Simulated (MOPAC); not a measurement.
**C2H6GeO (SMILES C[CH2][Ge][OH]): PM6-D3**

What is the vertical ionisation energy of C2H6GeO at PM6-D3? 

The results are computed with MOPAC 23.2.5.

### Step 1. The structure to begin with

C2H6GeO has 10 atoms, charge 0, and is taken as a singlet. SMILES: `C[CH2][Ge][OH]`. Geometry: optimised at PM6-D3. This is one conformer, not always the lowest.

Bond lengths: C1–C2 1.518 Å, C2–Ge3 1.985 Å, Ge3–O4 1.728 Å, C1–H5 1.097 Å, C1–H6 1.098 Å, C1–H7 1.097 Å, C2–H8 1.105 Å, C2–H9 1.105 Å, O4–H10 0.900 Å. Some angles: C1–C2–Ge3 114.5°, C2–Ge3–O4 103.2°, C1–C2–H8 109.9°, C1–C2–H9 109.9°, Ge3–C2–H8 108.6°, Ge3–C2–H9 108.6°, C2–C1–H5 112.1°, C2–C1–H6 111.1°, C2–C1–H7 112.1°, Ge3–O4–H10 143.2°.

### Step 2. Vibrational wavenumbers at PM6-D3

c2h6geo.mop

```
FORCE THERMO PM6-D3 THREADS=1 AUX(PRECISION=6)
job C2H6GeO

C     -0.794801 +1     0.502314 +1     0.040628 +1
C     -0.029556 +1    -0.530782 +1     0.847369 +1
Ge     1.677256 +1    -1.118573 +1     0.022759 +1
O      1.728776 +1    -0.224726 +1    -1.455031 +1
H     -1.073502 +1     0.127374 +1    -0.951750 +1
H     -1.727409 +1     0.786619 +1     0.546304 +1
H     -0.217798 +1     1.423982 +1    -0.103254 +1
H     -0.662753 +1    -1.419674 +1     1.018831 +1
H      0.183226 +1    -0.137954 +1     1.857730 +1
H      1.277602 +1     0.377923 +1    -1.948703 +1
```

The run is started by

```bash
mopac c2h6geo.mop
```

c2h6geo.out (excerpt; [...] marks lines left out):

```text
MOPAC v23.2.5
PM6-D3 CALCULATION RESULTS
[...]
           Empirical Formula: C2 H6 O Ge  =    10 atoms
      MOLECULAR POINT GROUP   :   Cs
[...]
 DIPOLE           X         Y         Z       TOTAL
 POINT-CHG.     2.236    -0.381     0.035     2.268
 HYBRID        -2.843    -1.144    -0.035     3.065
 SUM           -0.607    -1.525     0.000     1.642
          GRADIENT NORM =   0.06852
[...]
          ZERO POINT ENERGY      43.333 KCAL/MOL
[...]
 FREQUENCY            30.43         C  1 -- C  2         +24.7% (999.0%)      0.0%
[...]
 FREQUENCY           185.22         C  1 -- Ge 3         +21.1% (258.7%)     12.1%
[...]
 FREQUENCY          2687.86         C  1 -- H  6         +65.8% ( 83.8%)     99.6%
[...]
 FREQUENCY          2703.93         C  1 -- H  5         +46.1% ( 70.1%)     97.5%
[...]
 FREQUENCY          2725.42         C  2 -- H  8         +47.4% ( 67.9%)     96.7%
[...]
 FREQUENCY          2786.67         C  1 -- H  5         +35.6% ( 57.6%)     96.4%
[...]
   TEMP. (K)   PARTITION FUNCTION   H.O.F.    ENTHALPY  HEAT CAPACITY ENTROPY
                                   KCAL/MOL   CAL/MOLE    CAL/K/MOL  CAL/K/MOL
 298.00  VIB.     0.3702D+02                  2156.1698    14.5558    14.4123
         ROT.     0.1015D+06                   888.2803     2.9808    25.8892
         INT.     0.3758D+07                  3044.4501    17.5366    40.3015
         TRA.     0.1250D+28                  1480.4672     4.9680    40.2257
         TOT.                      -44.237    4524.9173    22.5046    80.5272
 200.00  VIB.     0.1120D+02                   970.4414     9.6425     9.6524
         ROT.     0.5582D+05                   596.1613     2.9808    24.7006
[...]
           FORCE CONSTANT IN CARTESIAN COORDINATES (Millidynes/A)
    ATOM   CHEMICAL       X               Y               Z
   NUMBER   SYMBOL  FORCE CONSTANT  FORCE CONSTANT  FORCE CONSTANT
      1       C        7.178971        6.175340        6.289102
      2       C        6.875492        4.777224        5.574509
      3      Ge        3.811731        3.341219        0.287358
      4       O        5.023198        1.579196        0.401154
      5       H        1.259852        1.285999        2.905879
      6       H        1.199723        3.631262        0.538235
      7       H        1.299893        1.336703        2.815134
      8       H        1.136767        1.422210        2.673465
      9       H        1.102462        1.367372        2.762608
     10       H        3.144565        0.230904        0.186993
[...]
 * JOB ENDED NORMALLY *
[...]
```

Wall time 0.08 s (1 thread of Intel Xeon 6975P-C (Granite Rapids), shared host).

### Step 3. The doublet cation: a single-point energy at PM6-D3

run.mop

```
UHF DOUBLET 1SCF DISP CHARGE=1 PM6-D3 THREADS=1 AUX(PRECISION=6)


C     -0.794801 1     0.502314 1     0.040628 1
C     -0.029556 1    -0.530782 1     0.847369 1
Ge     1.677256 1    -1.118573 1     0.022759 1
O      1.728776 1    -0.224726 1    -1.455031 1
H     -1.073502 1     0.127374 1    -0.951750 1
H     -1.727409 1     0.786619 1     0.546304 1
H     -0.217798 1     1.423982 1    -0.103254 1
H     -0.662753 1    -1.419674 1     1.018831 1
H      0.183226 1    -0.137954 1     1.857730 1
H      1.277602 1     0.377923 1    -1.948703 1
```

The run is started by

```bash
mopac run.mop
```

run.out (excerpt; [...] marks lines left out):

```text
MOPAC v23.2.5
PM6-D3 CALCULATION RESULTS
[...]
           Empirical Formula: C2 H6 O Ge  =    10 atoms
      MOLECULAR POINT GROUP   :   Cs
[...]
     SCF FIELD WAS ACHIEVED
[...]
                              SUM =        138.47656 KCAL/MOL = FINAL HEAT OF FORMATION
          TOTAL ENERGY            =       -690.44901 EV
          ELECTRONIC ENERGY       =      -2100.09092 EV
          CORE-CORE REPULSION     =       1409.64190 EV
          COSMO AREA              =        119.66 SQUARE ANGSTROMS
          COSMO VOLUME            =        111.69 CUBIC ANGSTROMS
          IONIZATION POTENTIAL    =         14.458189 EV
          ALPHA SOMO LUMO (EV)    =        -14.458 -5.713
          BETA  SOMO LUMO (EV)    =        -16.282 -7.668
          NO. OF ALPHA ELECTRONS  =         12
          NO. OF BETA  ELECTRONS  =         11
          MOLECULAR WEIGHT        =        118.6588         POINT GROUP:  Cs
[...]
              NET ATOMIC CHARGES AND DIPOLE CONTRIBUTIONS
  ATOM NO.   TYPE          CHARGE      No. of ELECS.   s-Pop       p-Pop
    1          C          -0.433648        4.4336     1.08032     3.35333
    2          C          -0.458517        4.4585     1.15011     3.30840
    3         Ge           1.310039        2.6900     1.62964     1.06032
    4          O          -0.732548        6.7325     1.64243     5.09012
    5          H           0.170845        0.8292     0.82916
    6          H           0.206570        0.7934     0.79343
    7          H           0.171087        0.8289     0.82891
    8          H           0.201931        0.7981     0.79807
    9          H           0.201809        0.7982     0.79819
   10          H           0.362434        0.6376     0.63757
 DIPOLE           X         Y         Z       TOTAL
 POINT-CHG.    -0.380    -1.524     2.811     3.220
 HYBRID        -0.600     0.941    -0.886     1.425
 SUM           -0.980    -0.582     1.926     2.238
[...]
                    (S**2)  =    0.760460
[...]
 * JOB ENDED NORMALLY *
[...]
```

It took 0.04 s on 1 thread of Intel Xeon 6975P-C (Granite Rapids), shared host.

### Step 4. What came out

Level: PM6-D3.

| quantity | value |
| --- | --- |
| run 2, PM6-D3: heat of formation | -44.2 kcal/mol |
| run 2, PM6-D3: lowest harmonic wavenumber | 30 cm⁻¹ |
| run 2, PM6-D3: highest harmonic wavenumber | 2787 cm⁻¹ |
| run 2, PM6-D3: zero-point energy | 181.3 kJ/mol |
| doublet cation: total energy | -25.37353 Eh |
| doublet cation: HOMO energy (over α and β) | -14.46 eV |
| doublet cation: LUMO energy (over α and β) | -7.67 eV |
| doublet cation: dispersion energy | -6.92 kJ/mol |
| doublet cation: heat of formation | 138.5 kcal/mol |
| doublet cation: ⟨S²⟩ | 0.760 |
| vertical ionisation energy (to the doublet cation) | 7.923 eV |

The vertical ionisation energy comes to 7.92 eV (764 kJ/mol). All 24 modes (run 2, PM6-D3) are real, so the shape is a minimum at this level.
